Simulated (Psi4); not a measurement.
# Ge2H6 (digermane) at CAM-B3LYP/6-31G(d) (spherical functions), part 2 of 2

Psi4 1.11. The steps go on from the part before.

## (3) The doublet cation, same level

Contents of run.py:

```python
import psi4

psi4.set_memory(2200000000)
psi4.set_num_threads(1)
psi4.set_output_file('ge2h6.out', False)

mol = psi4.geometry("""
1 2
Ge
Ge 1 2.420084
H 1 1.537253 2 110.33301
H 1 1.537267 3 108.59568 2 -121.04046
H 1 1.537259 3 108.59615 4 -117.9175
H 2 1.537262 1 110.33334 3 179.66722
H 2 1.537261 6 108.59582 1 121.04032
H 2 1.537257 7 108.59605 6 -117.9175
units angstrom
symmetry c1
""")

psi4.set_options({
    'basis': '6-31G*',
    'reference': 'uks',
    'puream': True,
    'e_convergence': 1e-09,
    'd_convergence': 1e-08,
    'scf_type': 'pk',
    'dft_radial_points': 99,
    'dft_spherical_points': 590,
    'maxiter': 100,
})

energy_value, wavefunction = psi4.energy('CAM-B3LYP', return_wfn=True)
psi4.oeprop(wavefunction, 'MULLIKEN_CHARGES', 'QUADRUPOLE', 'LOWDIN_CHARGES', title='CAM-B3LYP')
print('E =', round(energy_value, 9))
```

Run with:

```sh
$ python run.py
```

ge2h6.out:

```text
Psi4 1.11 release

   => Loading Basis Set <=

    Name: 6-31G*
    Role: ORBITAL
    Keyword: BASIS

         ---------------------------------------------------------
                                   SCF
                              UKS Reference
                        1 Threads,   2098 MiB Core
         ---------------------------------------------------------

  ==> Geometry <==

    Molecular point group: c1
    Full point group: C1

    Geometry (in Angstrom), charge = 1, multiplicity = 2:

       Center              X                  Y                   Z               Mass
    ------------   -----------------  -----------------  -----------------  -----------------
         GE          -0.000000000622    -0.000000002305    -1.210041998877    73.921177761000
         GE          -0.000000000622    -0.000000002305     1.210042001123    73.921177761000
         H           -0.000000000622     1.441465068941    -1.744200434535     1.007825032230
         H            1.248371159623    -0.720727654914    -1.744187041280     1.007825032230
         H           -1.248340500598    -0.720746352602    -1.744210443972     1.007825032230
         H           -0.008372167613    -1.441446122891     1.744211866347     1.007825032230
         H           -1.244159988600     0.727968429406     1.744176131156     1.007825032230
         H            1.252501589007     0.713486970262     1.744209757547     1.007825032230

  Running in c1 symmetry.

  Rotational constants: A =      1.34167  B =      0.06991  C =      0.06991 [cm^-1]
  Rotational constants: A =  40222.39363  B =   2095.70803  C =   2095.70772 [MHz]
  Nuclear repulsion =  323.373971152573972

  Charge       = 1
  Multiplicity = 2
  Electrons    = 69
  Nalpha       = 35
  Nbeta        = 34

  ==> Algorithm <==

  SCF Algorithm Type is PK.
  DIIS enabled.
  MOM disabled.
  Fractional occupation disabled.
  Guess Type is SAD.
  Energy threshold   = 1.00e-09
  Density threshold  = 1.00e-08
  Integral threshold = 1.00e-12

  ==> Primary Basis <==

  Basis Set: 6-31G*
    Blend: 6-31G*
    Number of shells: 36
    Number of basis functions: 76
    Number of Cartesian functions: 82
    Spherical Harmonics?: true
    Max angular momentum: 2

  ==> DFT Potential <==

   => LibXC <=

    Version 7.1.2

   => Composite Functional: CAM-B3LYP <=

    CAM-B3LYP Hyb-GGA Exchange-Correlation Functional

    Deriv               =              1
    GGA                 =           TRUE
    Meta                =          FALSE

    Exchange Hybrid     =           TRUE
    MP2 Hybrid          =          FALSE

   => Exchange Functionals <=

    0.3500         Becke 88 [omega = 0.3300]
    0.4600   Short-range recipe for B88 functional - erf [omega = 0.3300]

   => Exact (HF) Exchange <=

    0.4600            HF,LR [omega = 0.3300]
    0.1900               HF

   => Correlation Functionals <=

    0.1900   Vosko, Wilk & Nusair (VWN5)
    0.8100   Lee, Yang & Parr

   => LibXC Density Thresholds  <==

    XC_HYB_GGA_XC_CAM_B3LYP:  1.00E-14

   => Molecular Quadrature <=

    Radial Scheme          =       TREUTLER
    Pruning Scheme         =           NONE
    Nuclear Scheme         =       TREUTLER

    Blocking Scheme        =         OCTREE
    BS radius alpha        =              1
    Pruning alpha          =              1
    Radial Points          =             99
    Spherical Points       =            590
    Total Points           =         443794
    Total Blocks           =           3182
    Max Points             =            256
    Max Functions          =             75
    Weights Tolerance      =       1.00E-15

  ==> Integral Setup <==

  Using in-core PK algorithm.
   Calculation information:
      Number of atoms:                   8
      Number of AO shells:              36
      Number of primitives:            110
      Number of atomic orbitals:        82
      Number of basis functions:        76

      Integral cutoff                 1.00e-12
      Number of threads:                 1

  Performing in-core PK
  Using 12846603 doubles for integral storage.
  We computed 196513 shell quartets total.
  Whereas there are 222111 unique shell quartets.

  Computing range-separated integrals for PK
  We computed 196513 wK shell quartets total.
  Whereas there are 222111 wK unique shell quartets.

  ==> DiskJK: Disk-Based J/K Matrices <==

    J tasked:                  Yes
    K tasked:                  Yes
    wK tasked:                 Yes
    Omega:               3.300E-01
    Memory [MiB]:              907
    Schwarz Cutoff:          1E-12

  Cached 100.0% of DFT collocation blocks in 0.650 [GiB].

  Minimum eigenvalue in the overlap matrix is 5.7323613675E-03.
  Reciprocal condition number of the overlap matrix is 1.3742782476E-03.
    Using symmetric orthogonalization.

  ==> Pre-Iterations <==

  SCF Guess: Superposition of Atomic Densities via on-the-fly atomic UHF (no occupation information).

   -------------------------
    Irrep   Nso     Nmo
   -------------------------
     A         76      76
   -------------------------
    Total      76      76
   -------------------------

  ==> Iterations <==

                        Total Energy        Delta E     RMS |[F,P]|

   @UKS iter SAD: -4150.46234477091912   -4.15046e+03   0.00000e+00
   @UKS iter   1: -4154.32022255496031   -3.85788e+00   4.83625e-02 DIIS/ADIIS
   @UKS iter   2: -4152.38531603587762    1.93491e+00   7.11035e-02 DIIS/ADIIS
   @UKS iter   3: -4156.85303797691540   -4.46772e+00   4.20001e-03 DIIS/ADIIS
   @UKS iter   4: -4156.87875333953798   -2.57154e-02   3.99272e-04 DIIS/ADIIS
   @UKS iter   5: -4156.88011481529520   -1.36148e-03   1.68984e-04 DIIS/ADIIS
   @UKS iter   6: -4156.88065776627718   -5.42951e-04   7.87708e-05 DIIS
   @UKS iter   7: -4156.88099371926637   -3.35953e-04   5.79469e-05 DIIS
   @UKS iter   8: -4156.88123089993042   -2.37181e-04   3.21562e-05 DIIS
   @UKS iter   9: -4156.88131062002776   -7.97201e-05   9.19615e-06 DIIS
   @UKS iter  10: -4156.88131249285016   -1.87282e-06   2.20084e-06 DIIS
   @UKS iter  11: -4156.88131254108976   -4.82396e-08   3.56564e-07 DIIS
   @UKS iter  12: -4156.88131254262953   -1.53977e-09   1.07964e-07 DIIS
   @UKS iter  13: -4156.88131254277414   -1.44610e-10   5.14355e-08 DIIS
   @UKS iter  14: -4156.88131254279415   -2.00089e-11   2.85425e-08 DIIS
   @UKS iter  15: -4156.88131254280506   -1.09139e-11   1.18874e-08 DIIS
   @UKS iter  16: -4156.88131254280779   -2.72848e-12   5.68505e-09 DIIS
  Energy and wave function converged.

  ==> Post-Iterations <==

   Electrons on quadrature grid:
      Nalpha   =   35.0000000775 ; deviation = 7.747e-08
      Nbeta    =   34.0000000824 ; deviation = 8.241e-08
      Ntotal   =   69.0000001599 ; deviation = 1.599e-07

   @Spin Contamination Metric:   2.394717788E-03
   @S^2 Expected:                7.500000000E-01
   @S^2 Observed:                7.523947178E-01
   @S   Expected:                5.000000000E-01
   @S   Observed:                5.000000000E-01

    Orbital Energies [Eh]
    ---------------------

    Alpha Occupied:

       1A   -399.047929     2A   -399.047907     3A    -50.121969
       4A    -50.121929     5A    -44.649556     6A    -44.649526
       7A    -44.646092     8A    -44.646092     9A    -44.646088
      10A    -44.646088    11A     -6.561840    12A     -6.561803
      13A     -4.740844    14A     -4.740469    15A     -4.730005
      16A     -4.730005    17A     -4.729959    18A     -4.729959
      19A     -1.548100    20A     -1.541219    21A     -1.541219
      22A     -1.538127    23A     -1.537505    24A     -1.537505
      25A     -1.531274    26A     -1.531274    27A     -1.530944
      28A     -1.530944    29A     -0.918447    30A     -0.828416
      31A     -0.643664    32A     -0.643663    33A     -0.612149
      34A     -0.612148    35A     -0.607634

    Alpha Virtual:

      36A     -0.164610    37A     -0.136159    38A     -0.136158
      39A     -0.098342    40A     -0.058273    41A     -0.050827
      42A     -0.050822    43A     -0.019087    44A      0.013941
      45A      0.013941    46A      0.047443    47A      0.047443
      48A      0.049990    49A      0.068218    50A      0.188836
      51A      0.210131    52A      0.210134    53A      0.396446
      54A      0.408788    55A      0.408795    56A      0.454256
      57A      0.454257    58A      0.455843    59A      0.455847
      60A      0.606274    61A      0.887182    62A      0.941746
      63A      0.941757    64A      1.008204    65A      1.008206
      66A      1.019614    67A      3.095564    68A      3.095564
      69A      3.168561    70A      3.168565    71A      3.260269
      72A      3.260894    73A      3.260899    74A      3.280781
      75A      3.280784    76A      3.305864

    Beta Occupied:

       1A   -399.047338     2A   -399.047316     3A    -50.121605
       4A    -50.121564     5A    -44.648037     6A    -44.648007
       7A    -44.645873     8A    -44.645873     9A    -44.645869
      10A    -44.645869    11A     -6.560705    12A     -6.560678
      13A     -4.737377    14A     -4.737014    15A     -4.729710
      16A     -4.729710    17A     -4.729677    18A     -4.729677
      19A     -1.543568    20A     -1.538791    21A     -1.538791
      22A     -1.535656    23A     -1.535656    24A     -1.534705
      25A     -1.531014    26A     -1.531014    27A     -1.530766
      28A     -1.530766    29A     -0.887952    30A     -0.808336
      31A     -0.633911    32A     -0.633910    33A     -0.601819
      34A     -0.601818

    Beta Virtual:

      35A     -0.414973    36A     -0.144609    37A     -0.121714
      38A     -0.121712    39A     -0.090465    40A     -0.049291
      41A     -0.048279    42A     -0.048275    43A     -0.013028
      44A      0.017152    45A      0.017152    46A      0.049254
      47A      0.049255    48A      0.060206    49A      0.080136
      50A      0.192990    51A      0.225576    52A      0.225580
      53A      0.414686    54A      0.414692    55A      0.416920
      56A      0.458035    57A      0.458037    58A      0.463349
      59A      0.463352    60A      0.619676    61A      0.895865
      62A      0.951983    63A      0.951992    64A      1.017327
      65A      1.017328    66A      1.031075    67A      3.100026
      68A      3.100027    69A      3.170065    70A      3.170069
      71A      3.264773    72A      3.264777    73A      3.265442
      74A      3.282521    75A      3.282524    76A      3.314249

    Final Occupation by Irrep:
              A
    DOCC [    34 ]
    SOCC [     1 ]
    NA   [    35 ]
    NB   [    34 ]

  @UKS Final Energy: -4156.88131254280779

   => Energetics <=

    Nuclear Repulsion Energy =            323.3739711525739722
    One-Electron Energy =               -6419.2057996137627924
    Two-Electron Energy =                2063.7130747532696660
    DFT Exchange-Correlation Energy =    -124.7625588348889778
    Empirical Dispersion Energy =           0.0000000000000000
    VV10 Nonlocal Energy =                  0.0000000000000000
    Total Energy =                      -4156.8813125428077910

  UHF NO Occupations:
  HONO-2 :   33  A 1.9995820
  HONO-1 :   34  A 1.9994650
  HONO-0 :   35  A 1.0000000
  LUNO+0 :   36  A 0.0005350
  LUNO+1 :   37  A 0.0004180
  LUNO+2 :   38  A 0.0000605
  LUNO+3 :   39  A 0.0000605

Computation Completed

Properties will be evaluated at   0.000000,   0.000000,   0.000000 [a0]

Properties computed using the SCF density matrix

 Multipole Moments:

 ------------------------------------------------------------------------------------
     Multipole            Electronic (a.u.)      Nuclear  (a.u.)        Total (a.u.)
 ------------------------------------------------------------------------------------

 L = 1.  Multiply by 2.5417464519 to convert [e a0] to [Debye]
 Dipole X            :         -0.0000011            0.0000001           -0.0000010
 Dipole Y            :         -0.0000001            0.0000004            0.0000003
 Dipole Z            :          0.0000005           -0.0000002            0.0000003
 Magnitude           :                                                    0.0000010

 ------------------------------------------------------------------------------------

	total time  =         39 seconds =       0.65 minutes

Properties will be evaluated at   0.000000,   0.000000,   0.000000 [a0]

Properties computed using the CAM-B3LYP density matrix

 Multipole Moments:

 ------------------------------------------------------------------------------------
     Multipole            Electronic (a.u.)      Nuclear  (a.u.)        Total (a.u.)
 ------------------------------------------------------------------------------------

 L = 1.  Multiply by 2.5417464519 to convert [e a0] to [Debye]
 Dipole X            :         -0.0000011            0.0000001           -0.0000010
 Dipole Y            :         -0.0000001            0.0000004            0.0000003
 Dipole Z            :          0.0000005           -0.0000002            0.0000003
 Magnitude           :                                                    0.0000010

 L = 2.  Multiply by 1.3450342976 to convert [e a0^2] to [Debye ang]
 Quadrupole XX       :        -46.9865262           22.2604074          -24.7261188
 Quadrupole XY       :         -0.0000263            0.0000130           -0.0000133
 Quadrupole XZ       :          0.0000462           -0.0001277           -0.0000815
 Quadrupole YY       :        -46.9864294           22.2602820          -24.7261474
 Quadrupole YZ       :          0.0000224            0.0000065            0.0000289
 Quadrupole ZZ       :       -416.6319270          399.8246025          -16.8073244
 Traceless XX        :        123.2151013         -125.8546899           -2.6395885
 Traceless YY        :        123.2151981         -125.8548154           -2.6396172
 Traceless ZZ        :       -246.4302994          251.7095052            5.2792058

 ------------------------------------------------------------------------------------
  Mulliken Charges: (a.u.)
   Center  Symbol    Alpha    Beta     Spin     Total
       1    GE    16.15433 15.77530  0.37903  0.07037
       2    GE    16.15433 15.77530  0.37903  0.07037
       3     H     0.44856  0.40823  0.04032  0.14321
       4     H     0.44856  0.40823  0.04033  0.14321
       5     H     0.44855  0.40824  0.04032  0.14321
       6     H     0.44856  0.40823  0.04032  0.14321
       7     H     0.44856  0.40823  0.04033  0.14321
       8     H     0.44855  0.40824  0.04032  0.14321

   Total alpha = 35.00000, Total beta = 34.00000, Total charge =  1.00000

  Lowdin Charges: (a.u.)
   Center  Symbol    Alpha    Beta     Spin     Total
       1    GE    16.11551 15.72363  0.39189  0.16086
       2    GE    16.11551 15.72363  0.39189  0.16086
       3     H     0.46149  0.42546  0.03604  0.11305
       4     H     0.46150  0.42545  0.03605  0.11305
       5     H     0.46149  0.42546  0.03603  0.11305
       6     H     0.46149  0.42546  0.03604  0.11305
       7     H     0.46150  0.42545  0.03604  0.11305
       8     H     0.46149  0.42546  0.03603  0.11305

  Total alpha = 35.00000, Total beta = 34.00000, Total charge =  1.00000
```

The script printed:

```text
E = -4156.881312543
```

Run time: 40 s. Hardware: 1 thread of Intel Xeon Platinum 8259CL at 2.50GHz (Skylake/Cascade Lake), shared host; peak memory 1 GiB.

## (4) Outcome

This closing draws on all 2 parts.

At CAM-B3LYP/6-31G* (spherical functions):

| quantity | value |
| --- | --- |
| singlet Ge2H6: total energy | -4157.25965 Eh |
| singlet Ge2H6: dipole moment | 0.00 D |
| singlet Ge2H6: HOMO energy | -9.31 eV |
| singlet Ge2H6: LUMO energy | 1.32 eV |
| singlet Ge2H6: HOMO–LUMO gap | 10.62 eV |
| doublet cation: total energy | -4156.88131 Eh |
| doublet cation: HOMO energy (highest over α and β) | -16.38 eV |
| doublet cation: LUMO energy (lowest over α and β) | -11.29 eV |
| doublet cation: ⟨S²⟩ | 0.752 |
| vertical ionisation energy (to the doublet cation) | 10.295 eV |

**Reading.** The vertical ionisation energy comes to 10.29 eV (237 kcal/mol). −ε(HOMO) before ionisation, 9.31 eV, is 0.99 eV below this ionisation energy.
